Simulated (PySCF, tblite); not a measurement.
**C6H10AlFS2: geometry, infrared bands and NMR shifts**

Aim: predict the infrared bands and NMR shifts of C6H10AlFS2 (`FC[S@+]([AlH3-])Cc1cccs1`).

The runs use tblite 0.8.0 and PySCF 2.14.0, with density-fitted response routines of our own; the level of theory stands in each step. All values are computed, except where a source is named. Atoms count from 0, in the outputs and in this text.

### 1 Starting geometry

20 atoms, charge 0, multiplicity 1; geometry from: force field or distance geometry start.

Bonds of the start (Å): F0–C1 1.37, C1–S2 1.78, S2–Al3 2.25, S2–C4 1.78, C4–C5 1.50, C5–C6 1.40, C6–C7 1.40, C7–C8 1.40, C8–S9 1.69, S9–C5 1.68, C1–H10 1.12, C1–H11 1.10, Al3–H12 1.58, Al3–H13 1.59, Al3–H14 1.61, C4–H15 1.12, C4–H16 1.10, C6–H17 1.08, C7–H18 1.08, C8–H19 1.08.

### 2 Geometry optimisation with GFN2-xTB

The job: settings as JSON, then the geometry in Å.

```
{"job": {"kind": "relax", "xc": "GFN2-xTB", "basis": "xTB"}, "charge": 0, "multiplicity": 1}
F     -2.669700    -1.719600    -1.865500
C     -1.575100    -1.670800    -1.050300
S     -1.817400    -0.470200     0.243100
Al    -1.955100     1.595500    -0.638800
C     -0.576400    -0.586400     1.514500
C      0.786400    -0.406600     0.923800
C      1.445100     0.808200     0.731900
C      2.701500     0.670100     0.127500
C      3.032100    -0.653700    -0.172600
S      1.757700    -1.641500     0.328500
H     -1.419200    -2.675100    -0.583100
H     -0.680400    -1.405000    -1.636900
H     -0.721900     1.815300    -1.603800
H     -3.318100     1.739100    -1.442300
H     -1.898500     2.671900     0.550600
H     -0.765800     0.193600     2.289700
H     -0.645000    -1.577300     1.995200
H      1.027700     1.756100     1.024300
H      3.340400     1.506700    -0.096100
H      3.946600    -0.977300    -0.642800
```

On the command line:

```
$ OMP_NUM_THREADS=1 python probes_run.py task.json out
```

The driver reads the jobs from task.json and runs them one after another.

What it wrote:

```text
step      E/eV     max force
  0    -821.50661    3.484
  1    -821.98486    2.603
  2    -822.25926    1.413
  3    -822.37019    0.746
  4    -822.43334    0.513
  5    -822.45709    0.322
  6    -822.47306    0.319
  7    -822.48463    0.302
  8    -822.49272    0.311
  9    -822.49992    0.225
 10    -822.50737    0.209
 11    -822.51485    0.224
 12    -822.52248    0.309
 13    -822.53164    0.320
 14    -822.54167    0.279
 15    -822.54968    0.232
 16    -822.55455    0.172
 17    -822.55802    0.163
 18    -822.56174    0.157
 19    -822.56583    0.166
 20    -822.56926    0.135
 21    -822.57202    0.148
 22    -822.57487    0.135
 23    -822.57835    0.134
 24    -822.58232    0.174
 25    -822.58605    0.165
 26    -822.58915    0.133
 27    -822.59196    0.131
 28    -822.59492    0.148
 29    -822.59779    0.159
 30    -822.60028    0.151
 31    -822.60258    0.126
 32    -822.60503    0.143
 33    -822.60763    0.132
 34    -822.61001    0.133
 35    -822.61204    0.119
 36    -822.61410    0.125
 37    -822.61674    0.145
 38    -822.62034    0.199
 39    -822.62439    0.212
 40    -822.62761    0.127
 41    -822.62974    0.093
 42    -822.63113    0.082
 43    -822.63221    0.088
 44    -822.63327    0.075
 45    -822.63413    0.076
 46    -822.63481    0.073
 47    -822.63545    0.068
 48    -822.63620    0.068
 49    -822.63708    0.076
 50    -822.63798    0.092
 51    -822.63885    0.088
 52    -822.63974    0.077
 53    -822.64070    0.079
 54    -822.64162    0.064
 55    -822.64223    0.044
 56    -822.64258    0.043
 57    -822.64294    0.050
 58    -822.64348    0.054
 59    -822.64412    0.066
 60    -822.64471    0.062
 61    -822.64515    0.059
 62    -822.64556    0.053
 63    -822.64606    0.061
 64    -822.64667    0.073
 65    -822.64731    0.063
 66    -822.64799    0.076
 67    -822.64880    0.088
 68    -822.64978    0.088
 69    -822.65081    0.102
 70    -822.65166    0.071
 71    -822.65227    0.061
 72    -822.65275    0.050
 73    -822.65315    0.075
 74    -822.65368    0.091
 75    -822.65422    0.065
 76    -822.65517    0.051
 77    -822.65553    0.051
 78    -822.65610    0.051
 79    -822.65647    0.055
 80    -822.65710    0.070
 81    -822.65808    0.104
 82    -822.65944    0.155
 83    -822.66105    0.109
 84    -822.66247    0.124
 85    -822.66425    0.097
 86    -822.66564    0.106
 87    -822.66872    0.126
 88    -822.67155    0.159
 89    -822.67719    0.266
 90    -822.65202    0.888
 91    -822.68366    0.184
 92    -822.68743    0.137
 93    -822.69091    0.639
 94    -822.69981    0.085
 95    -822.70294    0.105
 96    -822.70443    0.495
 97    -822.70990    0.141
 98    -822.71234    0.131
 99    -822.71901    0.178
100    -822.72147    0.144
101    -822.72686    0.105
102    -822.72967    0.210
103    -822.73276    0.114
104    -822.73480    0.088
105    -822.73872    0.245
106    -822.74055    0.146
107    -822.74313    0.119
108    -822.74587    0.101
109    -822.74801    0.107
110    -822.75012    0.119
111    -822.75119    0.065
112    -822.75175    0.145
113    -822.75248    0.086
114    -822.75349    0.049
115    -822.75461    0.069
116    -822.75619    0.087
117    -822.75781    0.087
118    -822.75966    0.084
119    -822.76178    0.070
120    -822.76321    0.070
121    -822.76405    0.066
122    -822.76463    0.070
123    -822.76520    0.050
124    -822.76577    0.039
125    -822.76611    0.047
126    -822.76656    0.046
127    -822.76689    0.038
128    -822.76720    0.031
129    -822.76747    0.033
130    -822.76772    0.036
131    -822.76793    0.026
132    -822.76808    0.022
133    -822.76817    0.022
134    -822.76824    0.024
135    -822.76829    0.021
136    -822.76836    0.016
137    -822.76841    0.020
138    -822.76847    0.019
139    -822.76852    0.020
140    -822.76859    0.017
141    -822.76869    0.021
142    -822.76880    0.024
143    -822.76889    0.022
144    -822.76896    0.016
145    -822.76901    0.011
146    -822.76904    0.007
```

Relaxation path: (not every step is listed)

| step | energy from step 0 (eV) | largest force (eV/Å) |
| --- | --- | --- |
| 0 | 0.0000 | 3.4836 |
| 1 | -0.4783 | 2.6027 |
| 2 | -0.7527 | 1.4128 |
| 3 | -0.8636 | 0.7458 |
| 4 | -0.9267 | 0.5134 |
| 5 | -0.9505 | 0.3219 |
| 6 | -0.9665 | 0.3187 |
| 7 | -0.9780 | 0.3023 |
| 8 | -0.9861 | 0.3113 |
| 21 | -1.0654 | 0.1476 |
| 34 | -1.1034 | 0.1333 |
| 47 | -1.1288 | 0.0677 |
| 60 | -1.1381 | 0.0618 |
| 73 | -1.1465 | 0.0755 |
| 86 | -1.1590 | 0.1058 |
| 99 | -1.2124 | 0.1781 |
| 112 | -1.2451 | 0.1445 |
| 125 | -1.2595 | 0.0474 |
| 138 | -1.2619 | 0.0192 |
| 141 | -1.2621 | 0.0205 |
| 142 | -1.2622 | 0.0239 |
| 143 | -1.2623 | 0.0222 |
| 144 | -1.2623 | 0.0161 |
| 145 | -1.2624 | 0.0108 |
| 146 | -1.2624 | 0.0071 |

Close pairs (by a distance rule), those that changed most:

| bond | before (Å) | after (Å) | change (Å) |
| --- | --- | --- | --- |
| S2–Al3 | 2.250 | 2.459 | +0.209 |
| S2–C4 | 1.780 | 1.854 | +0.073 |
| C5–S9 | 1.680 | 1.738 | +0.058 |
| Al3–H14 | 1.605 | 1.563 | -0.042 |
| C7–C8 | 1.397 | 1.357 | -0.040 |
| C5–C6 | 1.395 | 1.364 | -0.031 |
| C8–S9 | 1.688 | 1.717 | +0.028 |
| C1–S2 | 1.781 | 1.809 | +0.027 |

The next job starts from the end point, and lists it.

### 3 Vibrational analysis with GFN2-xTB

The job: settings as JSON, then the geometry in Å.

```
{"job": {"kind": "ir", "xc": "GFN2-xTB", "basis": "xTB"}, "charge": 0, "multiplicity": 1}
F     -2.268142    -2.529801    -0.936445
C     -1.691153    -1.306033    -1.030829
S     -2.043784    -0.305405     0.434002
Al    -1.485972     1.701463    -0.873737
C     -0.629770    -0.773371     1.537837
C      0.688547    -0.454605     0.958156
C      1.261412     0.771793     0.786430
C      2.531761     0.703465     0.175625
C      2.905344    -0.567947    -0.116924
S      1.714597    -1.715539     0.343851
H     -0.612981    -1.448840    -1.140613
H     -2.117896    -0.784218    -1.896490
H     -0.245745     1.109221    -1.635747
H     -2.855703     1.616413    -1.631840
H     -1.322992     2.647268     0.359763
H     -0.822715    -0.199128     2.444016
H     -0.742856    -1.836669     1.744963
H      0.786637     1.691072     1.088997
H      3.136451     1.566075    -0.036651
H      3.809812    -0.912100    -0.577399
```

What it wrote:

```text
mode    cm-1     km/mol
  1     -13.5      0.59
  2      46.4      0.99
  3      71.0      6.15
  4      90.6      0.39
  5     104.4      0.41
  6     134.0      0.44
  7     213.1      8.51
  8     254.5      3.38
  9     277.1      1.03
 10     297.1      0.98
 11     303.5      0.64
 12     366.5      7.01
 13     442.7      3.58
 14     457.1      1.85
 15     481.7      7.32
 16     524.6      0.11
 17     561.9      4.62
 18     660.7     22.63
 19     702.9     48.32
 20     707.8     11.80
 21     732.3     12.00
 22     743.1     30.09
 23     761.4    485.07
 24     774.3    442.17
 25     781.0    181.94
 26     809.9     24.58
 27     839.0      0.78
 28     848.2      1.72
 29     853.0     13.66
 30     901.1     15.57
 31    1041.2    130.12
 32    1050.7      3.82
 33    1072.9      3.18
 34    1090.2      3.78
 35    1172.1     17.05
 36    1179.9      8.89
 37    1188.3      6.64
 38    1209.5      6.58
 39    1235.1      9.79
 40    1343.1      3.21
 41    1371.0      3.84
 42    1416.1      6.28
 43    1456.2     21.13
 44    1554.9      3.94
 45    1652.4    225.38
 46    1681.9    158.93
 47    1697.7    352.06
 48    2904.1      7.71
 49    2946.7      5.22
 50    2991.3      0.41
 51    3001.9      1.05
 52    3091.6      4.70
 53    3139.6      7.98
 54    3167.8      3.72
```

Which atoms move in the most intense modes:

| cm⁻¹ | km/mol | atoms |
| --- | --- | --- |
| 703 | 48.3 | C1 42 %, S2 24 %, C4 11 % |
| 761 | 485.1 | H12 29 %, H14 29 %, H13 25 % |
| 774 | 442.2 | H14 50 %, H12 34 % |
| 781 | 181.9 | H13 43 %, H12 27 % |
| 1041 | 130.1 | C1 56 %, F0 40 % |
| 1652 | 225.4 | H12 95 % |
| 1682 | 158.9 | H13 68 %, H14 30 % |
| 1698 | 352.1 | H14 65 %, H13 28 % |

### 4 Nuclear shieldings: PBE0/pcSseg-1

The job, as its differences from that of step 3:

```diff
@@ -1,2 +1,2 @@
-{"job": {"kind": "ir", "xc": "GFN2-xTB", "basis": "xTB"}, "charge": 0, "multiplicity": 1}
+{"job": {"kind": "nmr", "xc": "PBE0", "basis": "pcSseg-1"}, "charge": 0, "multiplicity": 1}
 F     -2.268142    -2.529801    -0.936445
```

Level: GIAO PBE0/pcSseg-1 NMR shielding, non-relativistic, gas phase.

What it wrote:

```text
coarse grid: 18680 points
cycle   1  E = -1372.2789522715  dE =  1.432e+00  |g| = 5.617e-01  |ddm| = 4.323e+00
cycle   2  E = -1372.2102044904  dE =  6.875e-02  |g| = 8.180e-01  |ddm| = 1.168e+00
cycle   3  E = -1372.3448097818  dE = -1.346e-01  |g| = 9.347e-02  |ddm| = 7.840e-01
cycle   4  E = -1372.3463998847  dE = -1.590e-03  |g| = 5.995e-02  |ddm| = 1.654e-01
cycle   5  E = -1372.3472733654  dE = -8.735e-04  |g| = 1.146e-02  |ddm| = 6.624e-02
cycle   6  E = -1372.3472987702  dE = -2.540e-05  |g| = 5.039e-03  |ddm| = 1.710e-02
cycle   7  E = -1372.3473051372  dE = -6.367e-06  |g| = 1.633e-03  |ddm| = 6.774e-03
final grid: 167960 points
cycle   8  E = -1372.4171512937  dE = -4.207e-05  |g| = 1.039e-02  |ddm| = 4.388e-02
cycle   9  E = -1372.4171247558  dE =  2.654e-05  |g| = 1.440e-02  |ddm| = 2.386e-02
cycle  10  E = -1372.4171777013  dE = -5.295e-05  |g| = 1.231e-03  |ddm| = 1.599e-02
cycle  11  E = -1372.4171780829  dE = -3.816e-07  |g| = 5.087e-04  |ddm| = 2.115e-03
cycle  12  E = -1372.4171781482  dE = -6.532e-08  |g| = 1.194e-04  |ddm| = 6.118e-04
cycle  13  E = -1372.4171781510  dE = -2.767e-09  |g| = 5.371e-05  |ddm| = 1.660e-04
cycle  14  E = -1372.4171781517  dE = -6.953e-10  |g| = 1.540e-05  |ddm| = 6.689e-05
converged SCF energy = -1372.4171781517

GIAO shielding tensors (ppm)
atom      isotropic    diamagn.    paramagn.     s11        s22        s33       span
  0 F      386.089     468.947     -82.857    326.283    368.334    463.651    137.369
  1 C       94.703     249.276    -154.574     47.795     84.686    151.627    103.833
  2 S      454.207    1057.966    -603.759    374.384    443.873    544.364    169.980
  3 Al     429.998     795.635    -365.637    412.575    433.605    443.814     31.239
  4 C      151.052     248.172     -97.120    127.899    157.525    167.732     39.832
  5 C       48.981     264.721    -215.740    -29.817     48.016    128.744    158.561
  6 C       47.968     250.903    -202.935    -33.070     27.919    149.054    182.125
  7 C       52.446     252.923    -200.477    -28.866     36.900    149.303    178.169
  8 C       52.002     261.783    -209.781    -32.692     47.378    141.320    174.011
  9 S      250.351    1057.598    -807.247     89.167    295.769    366.117    276.950
 10 H       26.220      30.579      -4.359     21.658     26.327     30.677      9.018
 11 H       26.259      29.676      -3.417     20.279     28.870     29.627      9.348
 12 H       29.067      30.866      -1.800     25.276     30.401     31.523      6.248
 13 H       27.959      29.891      -1.931     23.870     26.490     33.518      9.648
 14 H       27.719      30.489      -2.771     24.532     26.221     32.404      7.872
 15 H       27.365      30.083      -2.718     21.979     25.698     34.419     12.440
 16 H       27.615      30.070      -2.455     21.891     27.563     33.393     11.502
 17 H       23.780      32.678      -8.898     20.172     23.358     27.811      7.639
 18 H       24.323      30.064      -5.741     21.081     24.963     26.924      5.842
 19 H       24.512      30.237      -5.725     21.409     24.001     28.125      6.715
```

Run time: 85 s. Hardware: 1 thread of Arm Neoverse V1, shared host; peak memory 1.1 GiB.

The references, computed at this level on geometries of the same kind, shield at (ppm): ¹H TMS 31.72, ¹³C TMS 186.9, ¹⁹F CFCl3 170.9, ³³S CS2 504, ²⁷Al AlH4- 490.0. Their shielding less the atom's gives the shift. The references are single molecules in the gas phase, so shifts against H2O, NH3, PH3, H3PO4 or CFCl3 are not on the usual liquid scales and can be off by tens of ppm. Shifts against hydride references such as AlH4− lie on their own scale. Atoms listed in one row are averaged.

| atoms | environment | σ (ppm) | δ (ppm) |
| --- | --- | --- | --- |
| C6 | aromatic CH | 48.0 | 139.0 |
| C5 | substituted aromatic carbon next to the ring sulfur | 49.0 | 137.9 |
| C8 | aromatic CH next to the ring sulfur | 52.0 | 134.9 |
| C7 | aromatic CH | 52.4 | 134.5 |
| C1 | sp3 CH2 bonded to F and S | 94.7 | 92.2 |
| C4 | sp3 CH2 bonded to S, on an aromatic ring | 151.1 | 35.9 |
| H17 | hydrogen on an aromatic CH | 23.78 | 7.94 |
| H18 | hydrogen on an aromatic CH | 24.32 | 7.39 |
| H19 | hydrogen on an aromatic CH next to the ring sulfur | 24.51 | 7.21 |
| H10 | hydrogen on an sp3 CH2 bonded to F and S | 26.22 | 5.50 |
| H11 | hydrogen on an sp3 CH2 bonded to F and S | 26.26 | 5.46 |
| H15 | hydrogen on an sp3 CH2 bonded to S, on an aromatic ring | 27.37 | 4.35 |
| H16 | hydrogen on an sp3 CH2 bonded to S, on an aromatic ring | 27.62 | 4.10 |
| H12, H13, H14 | hydrogen on an aluminium bonded to S | 28.25 | 3.47 |
| F0 | fluorine on an sp3 carbon | 386.1 | -215.1 |
| S9 | aromatic ring sulfur | 250 | 253 |
| S2 | sulfur bonded to 2 C, Al | 454 | 50 |
| Al3 | aluminium bonded to S, 3 H | 430.0 | 60.0 |

Charges from the same density, by scheme (e):

| atoms | Mulliken | IAO | Hirshfeld | ESP fit |
| --- | --- | --- | --- | --- |
| F0 | -0.31 | -0.30 | -0.11 | -0.24 |
| C1 | 0.07 | -0.04 | 0.03 | 0.28 |
| S2 | -0.04 | 0.27 | 0.15 | -0.10 |
| Al3 | 0.59 | 0.34 | 0.27 | 0.68 |
| C4 | -0.17 | -0.34 | -0.06 | -0.37 |
| C5 | -0.47 | -0.17 | -0.03 | -0.11 |
| C6 | 0.02 | -0.16 | -0.06 | -0.05 |
| C7 | -0.03 | -0.17 | -0.06 | -0.28 |
| C8 | -0.25 | -0.31 | -0.08 | -0.19 |
| S9 | 0.27 | 0.33 | 0.12 | 0.07 |

Mayer bond orders: F0–C1 0.90, C1–S2 0.97, S2–Al3 0.32, S2–C4 0.94, C4–C5 1.04, C5–C6 1.52, C6–C7 1.29, C7–C8 1.58, C8–S9 1.16, S9–C5 1.15.

Ring of atoms C5, C6, C7, C8, S9: NICS(0) -12.4, NICS(1) -11.1, NICS(1)zz -26.6 ppm (means of both faces).

Orbitals, density, ELF and potential are computed afterwards from the orbital file.

Frontier orbitals at PBE0/pcSseg-1, with the share of their density that lies nearest to each atom:

| orbital | energy (eV) | lies on |
| --- | --- | --- |
| HOMO | -7.20 | C5, C8 about 28 % each; C6 14 %; C7 7 % |
| LUMO | -1.23 | C5, C8 about 17 % each; S9 16 %; C6 12 % |

ELF in a plane through or near 6 of the atoms.

Ten even steps from '0' (0.00) to '9' (1.00):
```
0000000000000000000000000000
0000000000000000000000000000
0000000000000000000000000000
0000000013331000001000000000
0000000257886200036642000000
0000000268898400058786200000
0000001262558302227786200000
0000245686167106832420000000
0000266348554104732520000000
0000146565012200155410000000
0000015645422000121000000000
0000168725741045311233200000
0000599985420276110899960000
0000699982000261681999990000
0000069830000131021999980000
0000000000000023313799830000
0000000000000002211122000000
0000000000000000000000000000
0000000000000000000000000000
0000000000000000000000000000
```
The map spans 12.3 Å across and 10.6 Å up, centred on the molecule. Atoms in the plane (x, y in Å): F0 (2.6, 2.2), Al3 (1.5, -1.9), C7 (-2.6, -0.6), C8 (-2.8, 0.6), S9 (-1.6, 1.8), H18 (-3.2, -1.5).

On the surface of density 0.002 e/bohr³ the electrostatic potential runs from -0.94 to 1.46 V.

### 5 Summary of results

| quantity | value |
| --- | --- |
| strongest single infrared mode (GFN2-xTB) | 761 cm⁻¹, 485 km/mol |
| zero-point energy (GFN2-xTB) | 83.5 kcal/mol |
| ¹³C shifts against TMS (PBE0/pcSseg-1) | 139.0, 137.9, 134.9, 134.5, 92.2, 35.9 ppm |
| ¹H shifts against TMS (PBE0/pcSseg-1, means over atoms taken as alike) | 7.94, 7.39, 7.21, 5.50, 5.46, 4.35, 4.10, 3.47 ppm |
| ¹⁹F shifts against CFCl3 (PBE0/pcSseg-1) | -215.1 ppm |
| ³³S shifts against CS2 (PBE0/pcSseg-1) | 253, 50 ppm |
| ²⁷Al shifts against AlH4- (PBE0/pcSseg-1) | 60.0 ppm |
| surface potential, least and greatest | -0.94 V and 1.46 V |

What this shows: Relaxing lowered the energy by 1.262 eV in 146 steps; the close pair that moved most is S2–Al3, from 2.250 to 2.459 Å. The lowest mode is slightly imaginary (14i cm⁻¹), a soft motion within the noise of the Hessian, so the minimum is not strictly shown. The strongest single mode, at 761 cm⁻¹, has its largest shares on H12, H14 and H13 (the list is cut at 3 atoms). Unscaled tight-binding wavenumbers are off by several per cent, some by more. Its intensities can rank the bands wrongly. At PBE0/pcSseg-1: The widest tensor belongs to S9: span 277 ppm, with a paramagnetic part of -807 ppm. NICS(1)zz of -27 ppm above the planar ring from C5 marks a diatropic (aromatic) ring current. By nearest atom (PBE0/pcSseg-1), the HOMO sits on C5, C8 about 28 % each; C6 14 % and the LUMO on C5, C8 about 17 % each; S9 16 %.
